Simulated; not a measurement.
**Ir3Rh: one candidate of a structure search**

Aim: relax a trial structure of Ir3Rh and see where it ends, then test the end with a random kick.

Method: DFT PBE, scalar-relativistic, plane waves, PAW.

## Step 1: The system as given

The structure is tetragonal, space group P4/mmm (No. 123). The conventional cell has a = 2.709 Å, b = 2.709 Å, c = 7.661 Å, α = 90.00°, β = 90.00°, γ = 90.00°. Ir (site symmetry 4/mmm) is surrounded by 12 Ir at 2.71 Å. Ir (site symmetry 4mm) has 8 Ir at 2.71 Å and 4 Rh at 2.71 Å as nearest neighbours. Rh (site symmetry 4/mmm) is surrounded by 8 Ir at 2.71 Å and 4 Rh at 2.71 Å.

Structure file:

```xyz
4
Lattice="2.7087 0.0000 0.0000 0.0000 2.7087 0.0000 0.0000 0.0000 7.6614" Properties=species:S:1:pos:R:3 pbc="T T T"
Ir    0.0000    0.0000    0.0000
Ir    1.3544    1.3544    5.7460
Ir    1.3544    1.3544    1.9153
Rh    0.0000    0.0000    3.8307
```

The start is an ordering of an alloy on its end members' structure types: elements ordered on the sites of the Li type, Rh/Ir on Li (P4/mmm, No. 123).

## Step 2: The guess as it stands, on a coarse mesh

The input, input.yaml:

```yaml
crystal:
  lattice:
    - [2.70870106, 0.0, 0.0]
    - [0.0, 2.70870106, 0.0]
    - [0.0, 0.0, 7.66136354]
  atoms:
    - { symbol: Ir, position: [0.0, 0.0, 0.0] }
    - { symbol: Ir, position: [0.5, 0.5, 0.75] }
    - { symbol: Ir, position: [0.5, 0.5, 0.25] }
    - { symbol: Rh, position: [0.0, 0.0, 0.5] }
basis:
  ecutwfc: 420
kpoints:
  mp_grid: { grid: [6, 6, 2] }
hamiltonian:
  xc: pbe
scf:
  occupations: { method: gaussian, width: 0.1 }
  lower_state_search: "off"
output:
  forces: true
  stress: true
  eigenvalues: true
```

Command:

```sh
$ dft run input.yaml --threads 1 --pin off --max-ram 2560MiB --backend cpu --events-out ev --progress --plain --runs-dir out
```

The program printed, cut to the lines that bear on the results:

```text
[...]
SCF converged after 7 iterations
Free energy (F): -42208.789125 eV
[...]
E sigma→0 (E₀):  -42208.782898 eV
Entropy (-TS):   -0.012453 eV (-3.113 meV/atom)
Fermi energy:    24.797874 eV
[...]
--- Forces (eV/Å), atoms counted from 1 ---
  atom   1  Ir    -0.00000000     0.00000000     0.00000000
  atom   2  Ir     0.00000000     0.00000000     0.15967257
  atom   3  Ir     0.00000000     0.00000000    -0.15967257
  atom   4  Rh     0.00000000     0.00000000     0.00000000
[...]
--- Stress (GPa, compression-positive) ---
        8.573913       0.000000       0.000000
        0.000000       8.573913       0.000000
        0.000000       0.000000       5.940729
  P = ⅓ Tr σ = 7.6962 GPa (76.962 kbar)
--- Band table (eV; the first three rows and the last of 20) ---
[...]
```

It took 2.2 s on 1 thread of Arm Neoverse V2, shared host; peak memory 0.33 GiB.

Read-out: pressure 7.7 GPa, largest force 0.16 eV/Å, gap on this mesh none (metal). A guess like this is first relaxed loosely on the coarse mesh.

## Step 3: Rough relaxation on the coarse mesh

Edit input.yaml of step 2 so:

```diff
@@ -23 +23,6 @@
   eigenvalues: true
+relax:
+  adjacent_minimum: "off"
+  f_tol: 0.04
+  max_steps: 70
+  cell: { stress_tol: 0.4 }
```

Command:

```sh
$ dft run input.yaml --threads 1 --pin off --max-ram 2560MiB --backend cpu --events-out ev --progress --plain --runs-dir out
```

The program printed:

```text
Warning: RAYON_NUM_THREADS=1 ignored (pool sized by the plan → 1); use --threads N
Engine: dft, aarch64-unknown-linux-gnu
Pseudopotentials: kind: paw
Pseudopotential: Ir, paw, valence charge 17, recommended cutoff 420 eV (normal), Ir.paw
Pseudopotential: Rh, paw, valence charge 17, recommended cutoff 420 eV (normal), Rh.paw
Functional definition: PBE
  parameter kappa = 0.804
  parameter beta = 0.06672455060314922
  exchange = pbe_x(kappa = kappa, mu = beta*pi^2/3)
  correlation = pbe_c(beta = beta)
Crystal: 4 atoms, lattice volume = 56.212 Å³
Basis set: ecut = 420 eV, 1117 PW (Γ), exchange–correlation on 40×40×108 points (8 copies of the dense FFT grid, shifted against one another)
Bands: 41, of which v1, the nominal top of the filled ones, is band 34 counted from 1 (33 counted from 0)
Symmetry: 16 space group operations
Space group: P4/mmm (ITA 123), of the structure as read, at distance tolerance 3.8e-5 Å
k-points: 20 of 72
Non-local potential: Ir, projectors of the file, l = 0: 3, l = 1: 2, l = 2: 2, l = 3: 1
Non-local potential: Rh, projectors of the file, l = 0: 3, l = 1: 2, l = 2: 2, l = 3: 1
PAW form: soft (Blöchl's): semilocal exchange-correlation on the pseudo side does not see the compensation charge
PAW one-centre angular grid: Ir, 590 points (default); XC on 64 Gauss nodes
PAW one-centre angular grid: Rh, 590 points (default); XC on 64 Gauss nodes
Initial density: superposition of atomic densities (neutral atoms: chi_scale 0, normalization atom), corrected by the library's trained network
Initial wavefunctions: pseudopotential atomic-orbital guess
Functional: x = pbe(κ = 0.804, μ = 0.2195149727645171), c = pbe(β = 0.06672455060314922)
SCF iter   1: F=—  HF=-42208.789697 eV  |F-HF|=—  |Δ(HF+E_count)|=         —  Δρ=1.06e-2  dr2=3.21e-2  ethr=1.77e-3  ⟨swp⟩=6.0  Hψ=2749  notcnv=0  defer=1
preconditioner: auto → Kerker (q_TF=auto, 2.816 Å⁻¹)  [metal: Δε(μ)=0.063 eV  Ē_g=7.076 eV  σ=0.100 eV  W_gap=0.32  n_scr=18 (ndim 8)  ℏωp=29.7 eV  f_vac=0.000  D(μ)=2.41/eV (n_scr^D=18)]
SCF iter   2: F=—  HF=-42208.789931 eV  |F-HF|=—  |Δ(HF+E_count)|=   2.34e-4  Δρ=5.76e-3  dr2=1.06e-2  ethr=4.71e-5  ⟨swp⟩=1.5  Hψ=1058  notcnv=0  defer=1
SCF iter   3: F=—  HF=-42208.789128 eV  |F-HF|=—  |Δ(HF+E_count)|=   8.04e-4  Δρ=6.02e-4  dr2=4.14e-4  ethr=1.56e-5  ⟨swp⟩=2.3  Hψ=1132  notcnv=0  defer=1
SCF iter   4: F=—  HF=-42208.789107 eV  |F-HF|=—  |Δ(HF+E_count)|=   2.07e-5  Δρ=1.31e-4  dr2=3.12e-5  ethr=6.09e-7  ⟨swp⟩=1.1  Hψ=791  notcnv=0  defer=1
SCF iter   5: F=—  HF=-42208.789125 eV  |F-HF|=—  |Δ(HF+E_count)|=   1.84e-5  Δρ=4.83e-5  dr2=7.69e-6  ethr=4.58e-8  ⟨swp⟩=1.9  Hψ=924  notcnv=0  defer=1
SCF iter   6: F=—  HF=-42208.789125 eV  |F-HF|=—  |Δ(HF+E_count)|=   5.37e-7  Δρ=1.73e-5  dr2=2.27e-7  ethr=1.13e-8  ⟨swp⟩=1.2  Hψ=798  notcnv=0  defer=1
SCF iter   7: F=-42208.789125 eV  HF=-42208.789125 eV  |F-HF|=4.58e-9  |Δ(HF+E_count)|=   1.31e-8  Δρ=3.67e-6  dr2=8.30e-9  ethr=1.47e-10  ⟨swp⟩=7.2  Hψ=2860  notcnv=0
SCF 1 converged in 7 iterations: F = -42208.789125 eV  dr2 = 8.30e-9
relax step   1: F+E_penalty+E_count = -42208.78912466 eV  Δ(F+E_penalty+E_count) = +0.000e0 eV  max|allowed force component| = 1.597e-1 eV/Å  Δτ_max = 0.0000 Å  P = +7.696 GPa  Ω = 56.212 Å³  (7 SCF iters, dr2 threshold 1.00e-7 eV, accepted)
Crystal: 4 atoms, lattice volume = 59.587 Å³
Basis set: ecut = 420 eV, 1189 PW (Γ), exchange–correlation on 40×40×108 points (8 copies of the dense FFT grid, shifted against one another)
Initial density: handed on by an earlier stage of this run
Initial wavefunctions: those handed on with the density
iter 1 solved again at ethr=2.87e-4 eV; its pass at ethr=3.10e-3 eV (dr2=1.95e-1 eV) is discarded
SCF iter   1: F=—  HF=-42208.754992 eV  |F-HF|=—  |Δ(HF+E_count)|=         —  Δρ=1.11e-2  dr2=1.96e-1  ethr=2.87e-4  ⟨swp⟩=1.1  Hψ=3460  notcnv=0
preconditioner: auto → Kerker (q_TF=auto, 2.789 Å⁻¹)  [metal: Δε(μ)=0.024 eV  Ē_g=6.556 eV  σ=0.100 eV  W_gap=0.13  n_scr=26 (ndim 8)  ℏωp=28.9 eV  f_vac=0.000  D(μ)=3.53/eV (n_scr^D=32)]
SCF iter   2: F=—  HF=-42208.746598 eV  |F-HF|=—  |Δ(HF+E_count)|=   8.39e-3  Δρ=5.03e-3  dr2=4.84e-2  ethr=2.87e-4  ⟨swp⟩=1.0  Hψ=820  notcnv=0
SCF iter   3: F=—  HF=-42208.744290 eV  |F-HF|=—  |Δ(HF+E_count)|=   2.31e-3  Δρ=8.13e-4  dr2=1.33e-3  ethr=7.12e-5  ⟨swp⟩=1.0  Hψ=820  notcnv=0
SCF iter   4: F=—  HF=-42208.744195 eV  |F-HF|=—  |Δ(HF+E_count)|=   9.56e-5  Δρ=1.64e-4  dr2=1.19e-4  ethr=1.96e-6  ⟨swp⟩=1.1  Hψ=824  notcnv=0
SCF iter   5: F=—  HF=-42208.744199 eV  |F-HF|=—  |Δ(HF+E_count)|=   4.22e-6  Δρ=5.08e-5  dr2=5.31e-6  ethr=1.74e-7  ⟨swp⟩=1.2  Hψ=825  notcnv=0
SCF iter   6: F=-42208.744199 eV  HF=-42208.744199 eV  |F-HF|=1.19e-7  |Δ(HF+E_count)|=   1.84e-7  Δρ=1.67e-5  dr2=1.92e-7  ethr=5.88e-10  ⟨swp⟩=5.5  Hψ=3021  notcnv=0
SCF 2 converged in 6 iterations: F = -42208.744199 eV  dr2 = 1.92e-7
relax step   2: F+E_penalty+E_count = -42208.74419864 eV  Δ(F+E_penalty+E_count) = +4.493e-2 eV  max|allowed force component| = 6.736e-2 eV/Å  Δτ_max = 0.0172 Å  P = -10.404 GPa  Ω = 59.587 Å³  energy of the carried Pulay correction = -1.972e-3 eV  (6 SCF iters, dr2 threshold 4.00e-7 eV, rejected (line search))
Crystal: 4 atoms, lattice volume = 57.613 Å³
Basis set: ecut = 420 eV, 1149 PW (Γ), exchange–correlation on 40×40×108 points (8 copies of the dense FFT grid, shifted against one another)
iter 1 solved again at ethr=8.45e-5 eV; its pass at ethr=3.10e-3 eV (dr2=5.74e-2 eV) is discarded
SCF iter   1: F=—  HF=-42208.824642 eV  |F-HF|=—  |Δ(HF+E_count)|=         —  Δρ=5.99e-3  dr2=5.54e-2  ethr=8.45e-5  ⟨swp⟩=1.1  Hψ=3451  notcnv=0
preconditioner: auto → Kerker (q_TF=auto, 2.805 Å⁻¹)  [metal: Δε(μ)=0.068 eV  Ē_g=6.841 eV  σ=0.100 eV  W_gap=0.36  n_scr=18 (ndim 8)  ℏωp=29.4 eV  f_vac=0.000  D(μ)=2.91/eV (n_scr^D=26)]
SCF iter   2: F=—  HF=-42208.822217 eV  |F-HF|=—  |Δ(HF+E_count)|=   2.43e-3  Δρ=2.80e-3  dr2=1.43e-2  ethr=8.14e-5  ⟨swp⟩=1.0  Hψ=820  notcnv=0
SCF iter   3: F=—  HF=-42208.821492 eV  |F-HF|=—  |Δ(HF+E_count)|=   7.25e-4  Δρ=4.43e-4  dr2=4.75e-4  ethr=2.10e-5  ⟨swp⟩=1.0  Hψ=820  notcnv=0
SCF iter   4: F=—  HF=-42208.821461 eV  |F-HF|=—  |Δ(HF+E_count)|=   3.08e-5  Δρ=8.60e-5  dr2=3.07e-5  ethr=6.98e-7  ⟨swp⟩=1.2  Hψ=825  notcnv=0
SCF iter   5: F=—  HF=-42208.821474 eV  |F-HF|=—  |Δ(HF+E_count)|=   1.32e-5  Δρ=3.08e-5  dr2=2.74e-6  ethr=4.51e-8  ⟨swp⟩=1.4  Hψ=829  notcnv=0
SCF iter   6: F=—  HF=-42208.821474 eV  |F-HF|=—  |Δ(HF+E_count)|=   3.78e-7  Δρ=9.24e-6  dr2=5.22e-8  ethr=4.03e-9  ⟨swp⟩=1.4  Hψ=846  notcnv=0
SCF iter   7: F=-42208.821474 eV  HF=-42208.821474 eV  |F-HF|=9.09e-10  |Δ(HF+E_count)|=   2.92e-9  Δρ=2.17e-6  dr2=2.54e-9  ethr=3.76e-12  ⟨swp⟩=3.3  Hψ=3283  notcnv=0
SCF 3 converged in 7 iterations: F = -42208.821474 eV  dr2 = 2.54e-9
relax step   3: F+E_penalty+E_count = -42208.82147366 eV  Δ(F+E_penalty+E_count) = -3.235e-2 eV  max|allowed force component| = 1.120e-2 eV/Å  Δτ_max = 0.0100 Å  P = -0.619 GPa  Ω = 57.613 Å³  energy of the carried Pulay correction = -8.330e-4 eV  (7 SCF iters, accepted)
Crystal: 4 atoms, lattice volume = 57.507 Å³
iter 1 solved again at ethr=2.68e-7 eV; its pass at ethr=3.10e-3 eV (dr2=1.83e-4 eV) is discarded
SCF iter   1: F=—  HF=-42208.821780 eV  |F-HF|=—  |Δ(HF+E_count)|=         —  Δρ=3.45e-4  dr2=1.81e-4  ethr=2.68e-7  ⟨swp⟩=2.2  Hψ=3237  notcnv=0
preconditioner: auto → Kerker (q_TF=auto, 2.806 Å⁻¹)  [metal: Δε(μ)=0.073 eV  Ē_g=6.855 eV  σ=0.100 eV  W_gap=0.36  n_scr=18 (ndim 8)  ℏωp=29.4 eV  f_vac=0.000  D(μ)=2.82/eV (n_scr^D=26)]
SCF iter   2: F=—  HF=-42208.821788 eV  |F-HF|=—  |Δ(HF+E_count)|=   7.54e-6  Δρ=1.56e-4  dr2=4.49e-5  ethr=2.66e-7  ⟨swp⟩=1.0  Hψ=820  notcnv=0
SCF iter   3: F=—  HF=-42208.821785 eV  |F-HF|=—  |Δ(HF+E_count)|=   2.28e-6  Δρ=2.67e-5  dr2=1.82e-6  ethr=6.61e-8  ⟨swp⟩=1.0  Hψ=820  notcnv=0
iter 4 did not close the SCF: its close was put off for the readings that it lacked (scf_convergence_deferred on its scf_iter line)
SCF iter   4: F=-42208.821785 eV  HF=-42208.821785 eV  |F-HF|=5.01e-8  |Δ(HF+E_count)|=   1.17e-7  Δρ=5.37e-6  dr2=5.85e-8  ethr=2.67e-9  ⟨swp⟩=1.0  Hψ=820  notcnv=0
iter 5 did not close the SCF: its close was put off for the readings that it lacked (scf_convergence_deferred on its scf_iter line)
SCF iter   5: F=-42208.821785 eV  HF=-42208.821785 eV  |F-HF|=1.34e-8  |Δ(HF+E_count)|=   8.24e-9  Δρ=2.22e-6  dr2=1.43e-8  ethr=8.60e-11  ⟨swp⟩=2.0  Hψ=1354  notcnv=0
SCF iter   6: F=-42208.821785 eV  HF=-42208.821785 eV  |F-HF|=1.38e-10  |Δ(HF+E_count)|=  8.80e-10  Δρ=5.76e-7  dr2=2.13e-10  ethr=2.11e-11  ⟨swp⟩=1.7  Hψ=1799  notcnv=0
SCF 4 converged in 6 iterations: F = -42208.821785 eV  dr2 = 2.13e-10
relax step   4: F+E_penalty+E_count = -42208.82178531 eV  Δ(F+E_penalty+E_count) = -3.116e-4 eV  max|allowed force component| = 1.004e-3 eV/Å  Δτ_max = 0.0007 Å  P = -0.036 GPa  Ω = 57.507 Å³  energy of the carried Pulay correction = -7.708e-4 eV  (6 SCF iters, dr2 threshold 4.00e-7 eV, accepted)
Initial wavefunctions: pseudopotential atomic-orbital guess (no wavefunctions were taken with the density)
iter 1 solved again at ethr=3.47e-8 eV; its pass at ethr=3.10e-3 eV (dr2=2.36e-5 eV) is discarded
SCF iter   1: F=—  HF=-42208.822324 eV  |F-HF|=—  |Δ(HF+E_count)|=         —  Δρ=4.09e-4  dr2=2.48e-6  ethr=3.47e-8  ⟨swp⟩=3.3  Hψ=4740  notcnv=0
preconditioner: auto → Kerker (q_TF=auto, 2.806 Å⁻¹)  [metal: Δε(μ)=0.073 eV  Ē_g=6.855 eV  σ=0.100 eV  W_gap=0.36  n_scr=18 (ndim 8)  ℏωp=29.4 eV  f_vac=0.000  D(μ)=2.81/eV (n_scr^D=26)]
SCF iter   2: F=—  HF=-42208.822477 eV  |F-HF|=—  |Δ(HF+E_count)|=   1.52e-4  Δρ=2.08e-4  dr2=6.42e-7  ethr=3.65e-9  ⟨swp⟩=1.0  Hψ=820  notcnv=0
iter 3 did not close the SCF: its close was put off for the readings that it lacked (scf_convergence_deferred on its scf_iter line)
SCF iter   3: F=-42208.822524 eV  HF=-42208.822524 eV  |F-HF|=9.53e-10  |Δ(HF+E_count)|=   4.70e-5  Δρ=2.02e-6  dr2=5.99e-10  ethr=9.44e-10  ⟨swp⟩=1.1  Hψ=854  notcnv=0
iter 4 did not close the SCF: its close was put off for the readings that it lacked (scf_convergence_deferred on its scf_iter line)
SCF iter   4: F=-42208.822524 eV  HF=-42208.822524 eV  |F-HF|=0.00e0  |Δ(HF+E_count)|=   1.08e-9  Δρ=3.42e-7  dr2=4.13e-11  ethr=1.00e-12  ⟨swp⟩=2.0  Hψ=1478  notcnv=0
iter 5 did not close the SCF: its close was put off for the readings that it lacked (scf_convergence_deferred on its scf_iter line)
SCF iter   5: F=-42208.822524 eV  HF=-42208.822524 eV  |F-HF|=7.28e-12  |Δ(HF+E_count)|=  7.28e-12  Δρ=8.47e-8  dr2=9.78e-12  ethr=1.00e-12  ⟨swp⟩=1.0  Hψ=820  notcnv=0
iter 6 did not close the SCF: its close was put off for the readings that it lacked (scf_convergence_deferred on its scf_iter line)
SCF iter   6: F=-42208.822524 eV  HF=-42208.822524 eV  |F-HF|=0.00e0  |Δ(HF+E_count)|=    0.00e0  Δρ=1.96e-8  dr2=6.15e-13  ethr=1.00e-12  ⟨swp⟩=1.0  Hψ=820  notcnv=0
SCF iter   7: F=-42208.822524 eV  HF=-42208.822524 eV  |F-HF|=1.46e-11  |Δ(HF+E_count)|=  1.46e-11  Δρ=9.57e-9  dr2=1.71e-13  ethr=1.00e-12  ⟨swp⟩=1.1  Hψ=1754  notcnv=0
SCF 5 converged in 7 iterations: F = -42208.822524 eV  dr2 = 1.71e-13
relax step   5: F+E_penalty+E_count = -42208.82252361 eV  Δ(F+E_penalty+E_count) = -7.383e-4 eV  max|allowed force component| = 1.041e-3 eV/Å  Δτ_max = 0.0000 Å  P = -0.057 GPa  Ω = 57.507 Å³  stress off target by 5.87e-2 GPa  SCF on the basis re-selected at this cell (its energy is not comparable with the rows above)  (7 SCF iters)
basis re-selected at this cell: Δ(F+E_penalty+E_count) = -7.383e-4 eV, ΔP = -0.021 GPa vs the last step (what re-selecting the basis moved, of the pressure what is left beyond the Pulay correction that the steps carried, after the strain that the cell walked since its last selection, with what the two solves' SCF thresholds leave and, on support functions, any second-order correction that the steps lacked; it is no measure of the basis error at this ecutwfc). This SCF's stress stands 5.87e-2 GPa from its target on what of the cell is left free (relax.cell.stress_tol is 4.00e-1 GPa) and its largest allowed force component is 1.04e-3 eV/Å (relax.f_tol is 4.00e-2 eV/Å): within both
SCF converged after 7 iterations
Free energy (F): -42208.822524 eV
Harris-Foulkes:  -42208.822524 eV  (|F-HF|=1.46e-11)
Internal energy: -42208.808456 eV  (E = F + TS)
E sigma→0 (E₀):  -42208.815490 eV
Entropy (-TS):   -0.014067 eV (-3.517 meV/atom)
Fermi energy:    24.088623 eV
--- Per-component energies (eV) ---
  E_band       = -375.800844
  E_kinetic    = 2438.966017
  E_local      = -4860.867558  (includes V_loc(G=0)·N_el)
  E_nonlocal   = 571.557929
  E_hartree    = 1809.210401
  E_xc         = -1025.195231
  E_vxc        = -1178.065218  (∫ρ·V_xc dr)
  E_paw        = -31256.502936  (= ΣΔE_a)
  E_vpaw       = -965.813836  (= ΣTr[D̂ρ^β])
  E_aug_tail   = 0.001029  (compensation charges beyond the density's cutoff)
  E_ewald      = -9885.978107
  E_smearing   = -0.014067  (= −TS)
  E_closure    = -0.000000  (closes the sum)
  Σ components = -42208.822524   (vs F -42208.822524, Δ=0.00e0)
--- Forces (eV/Å), atoms counted from 1 ---
  atom   1  Ir     0.00000000    -0.00000000     0.00000000
  atom   2  Ir    -0.00000000     0.00000000    -0.00104128
  atom   3  Ir     0.00000000     0.00000000     0.00104128
  atom   4  Rh     0.00000000    -0.00000000     0.00000000
  max |Σ_I F_I| component: 6.31e-30 eV/Å
--- Stress (GPa, compression-positive) ---
       -0.058684       0.000000       0.000000
        0.000000      -0.058684       0.000000
        0.000000       0.000000      -0.052158
  P = ⅓ Tr σ = -0.0565 GPa (-0.565 kbar)
--- Band table (eV; the first three rows and the last of 20) ---
  k-point 0: bands = ["-68.6512", "-68.4202", "-68.4164", "-54.7005", "-25.7286", "-25.3476", "-25.3476", "-25.3346", "-25.1767", "-25.0819", "-25.0819", "-25.0436", "-25.0436", "-22.6204", "-22.3812", "-22.3812", "13.8755", "16.5388", "16.6395", "17.3686", "17.8682", "18.7597", "19.1240", "20.6259", "20.6259", "20.8211", "21.5377", "21.6298", "22.4178", "22.4178", "22.5848", "22.5848", "23.0780", "23.1531", "23.7858", "24.1551", "25.0337", "25.5299", "25.5299", "26.3933", "35.1113"]
  k-point 1: bands = ["-68.6512", "-68.4203", "-68.4163", "-54.7005", "-25.7255", "-25.3483", "-25.3473", "-25.3473", "-25.1657", "-25.0844", "-25.0844", "-25.0414", "-25.0414", "-22.6208", "-22.3812", "-22.3812", "14.2813", "15.4468", "16.9126", "17.5226", "17.8859", "18.1506", "19.9875", "20.3990", "20.9612", "20.9612", "21.2854", "21.2854", "22.4856", "22.4901", "23.3143", "23.3184", "23.7105", "23.7437", "24.2288", "24.2288", "24.5639", "24.5639", "24.5891", "24.8297", "37.6609"]
  k-point 2: bands = ["-68.6453", "-68.4153", "-68.4124", "-54.6930", "-25.7045", "-25.5009", "-25.3305", "-25.2732", "-25.2454", "-25.1403", "-25.1157", "-25.0737", "-25.0440", "-22.6130", "-22.4620", "-22.3749", "14.6303", "16.9443", "17.1186", "17.9497", "18.1429", "19.2147", "19.5716", "20.2382", "20.7974", "20.8089", "20.9054", "21.1594", "21.8455", "21.8561", "22.7152", "22.8566", "23.2263", "23.6422", "23.8109", "24.0927", "24.3897", "24.4117", "25.2006", "29.7622", "32.6447"]
  k-point 19: bands = ["-68.6078", "-68.3808", "-68.3808", "-54.6402", "-25.7331", "-25.7331", "-25.4883", "-25.4323", "-25.4323", "-25.3440", "-25.3440", "-25.2545", "-25.2536", "-22.6693", "-22.6693", "-22.5732", "17.1406", "17.3296", "17.6960", "17.7389", "17.7389", "18.2256", "18.3675", "18.3675", "22.3435", "22.3435", "22.5955", "22.5955", "23.7178", "23.9837", "23.9924", "24.1578", "24.9039", "25.6049", "25.8357", "25.8364", "29.3560", "29.3560", "30.1369", "30.1369", "32.8855"]
--- Relaxed structure (4 steps of the walk, 3 accepted, 1 SCFs on fresh bases) ---
  F+E_penalty+E_count = -42208.82252361 eV   max|allowed force component| = 1.041e-3 eV/Å   (the final SCF, on the basis selected at the relaxed cell)
  cell:  # Å, volume = 57.5072 Å³
    - [2.734701023958558, -3.064135779932007e-34, 0.0]
    - [-3.064135779932007e-34, 2.734701023958558, 0.0]
    - [0.0, 0.0, 7.689581215379607]
  atoms:
    - { symbol: Ir, position: [-6.710908379500488e-35, -2.8468416302071388e-36, 0.0] }
    - { symbol: Ir, position: [0.49999999999999994, 0.49999999999999994, 0.7512240284639602] }
    - { symbol: Ir, position: [0.49999999999999994, 0.49999999999999994, 0.24877597153603978] }
    - { symbol: Rh, position: [7.49552570685026e-35, 6.110294230688493e-36, 0.49999999999999994] }
```

Wall time 13 s (1 thread of Arm Neoverse V2, shared host); peak memory 0.35 GiB.

The steps of the relaxation:

| step | energy from step 1 (eV/cell) | largest force component (eV/Å) | pressure (GPa) | volume (Å³) |
| --- | --- | --- | --- | --- |
| 1 | 0.0000 | 0.1597 | 7.70 | 56.21 |
| 2 | 0.0449 | 0.0674 | -10.40 | 59.59 |
| 3 | -0.0323 | 0.0112 | -0.62 | 57.61 |
| 4 | -0.0327 | 0.0010 | -0.04 | 57.51 |
| 5 | -0.0334 | 0.0010 | -0.06 | 57.51 |

Step 1 is the start. Step 5 repeats the geometry before it on a plane-wave basis chosen anew for that cell, so its energy need not be comparable with the rows above. Step 2 was tried and not accepted.

|  | before | after | change |
| --- | --- | --- | --- |
| a (Å) | 2.709 | 2.735 | +1.0 % |
| b (Å) | 2.709 | 2.735 | +1.0 % |
| c (Å) | 7.661 | 7.690 | +0.4 % |
| volume (Å³/atom) | 14.05 | 14.38 | +2.3 % |
| shortest distance (Å) | 2.709 | 2.720 | +0.4 % |
| space group (0.01 Å) | P4/mmm | P4/mmm | same |

Forces and stress were held to the start's 16 operations: a distortion of lower symmetry was not tested.

## Step 4: Spin check on a coarse mesh

The input, input.yaml:

```yaml
crystal:
  lattice:
    - [2.734701024, 0.0, 0.0]
    - [0.0, 2.734701024, 0.0]
    - [0.0, 0.0, 7.6895812154]
  atoms:
    - { symbol: Ir, position: [0.0, 0.0, 0.0], spin: 1.0 }
    - { symbol: Ir, position: [0.5, 0.5, 0.7512240285], spin: 1.0 }
    - { symbol: Ir, position: [0.5, 0.5, 0.2487759715], spin: 1.0 }
    - { symbol: Rh, position: [0.0, 0.0, 0.5], spin: 1.0 }
basis:
  ecutwfc: 420
kpoints:
  mp_grid: { grid: [6, 6, 2] }
hamiltonian:
  xc: pbe
scf:
  occupations: { method: gaussian, width: 0.1 }
  lower_state_search: "off"
output:
  forces: true
  stress: true
  eigenvalues: true
  populations: true
magnetization:
  spin_polarized: true
```

Command:

```sh
$ dft run input.yaml --threads 1 --pin off --max-ram 2560MiB --backend cpu --events-out ev --progress --plain --runs-dir out
```

The program printed, cut to the lines that bear on the results:

```text
[...]
SCF converged after 16 iterations
Magnetization: -0.0000 μB (34.0000 up, 34.0000 down)
Absolute magnetization: 0.0000 μB (∫|ρ↑−ρ↓|, with the PAW one-centre terms)
Spin contamination: 0.0000 ħ² per cell (⟨S²⟩ above its minimum at these occupations)
[...]
       -0.058681       0.000000       0.000000
        0.000000      -0.058681       0.000000
        0.000000       0.000000      -0.052161
  P = ⅓ Tr σ = -0.0565 GPa (-0.565 kbar)
--- Band table (eV; the first three rows and the last of 40) ---
[...]
--- Löwdin populations: 4 sites ---
  site symbol       q [e]    m [muB]
     0     Ir     16.7676     0.0000
     1     Ir     16.7670    -0.0000
     2     Ir     16.7670    -0.0000
     3     Rh     16.9761    -0.0000
  spilling = 0.010622 (of n_electrons = 68.000000)
```

Run time: 9.1 s. Hardware: 1 thread of Arm Neoverse V2, shared host; peak memory 0.37 GiB.

By site:

```csv
atom,Löwdin electrons
Ir1,16.77
Ir2,16.77
Ir3,16.77
Rh4,16.98
```

The Löwdin counts miss 0.72 of the 68 electrons, which the atomic orbitals do not span, so they are no charges.

The same cell is solved with trial moments on Ir and Rh. The largest site moment that stays is 0.00 μB and the cell's total 0.00 μB. The workflow keeps spin only above 0.25 μB on a site, so the next run goes without spin.

(Continued in part 2 of 3.)
